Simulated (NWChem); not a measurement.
```tsv
	SMILES	formula	geometry optimised at
A	[NH2][InH][Cl]	InNH3Cl	PBE0/def2-SVP
B	[F][Sn][SH]	SnHSF, singlet	PBE0/def2-SVP
C	FC(=C)C	C3H5F	PBE-D3(BJ)/def2-SVP
D	[CH](=C)[AlH][CH]=C	C4H7Al	PBE0/def2-SVP
```

### Question
Rank by lowest singlet excitation energy, lowest first, as NWChem gives it at PBE0/def2-SVP, full TDDFT; def2 core potentials past Kr. Flexible species stand in one conformer each, which need not be the lowest.

### Answer
B (3.69 eV), D (4.81 eV), A (5.15 eV), C (7.70 eV)
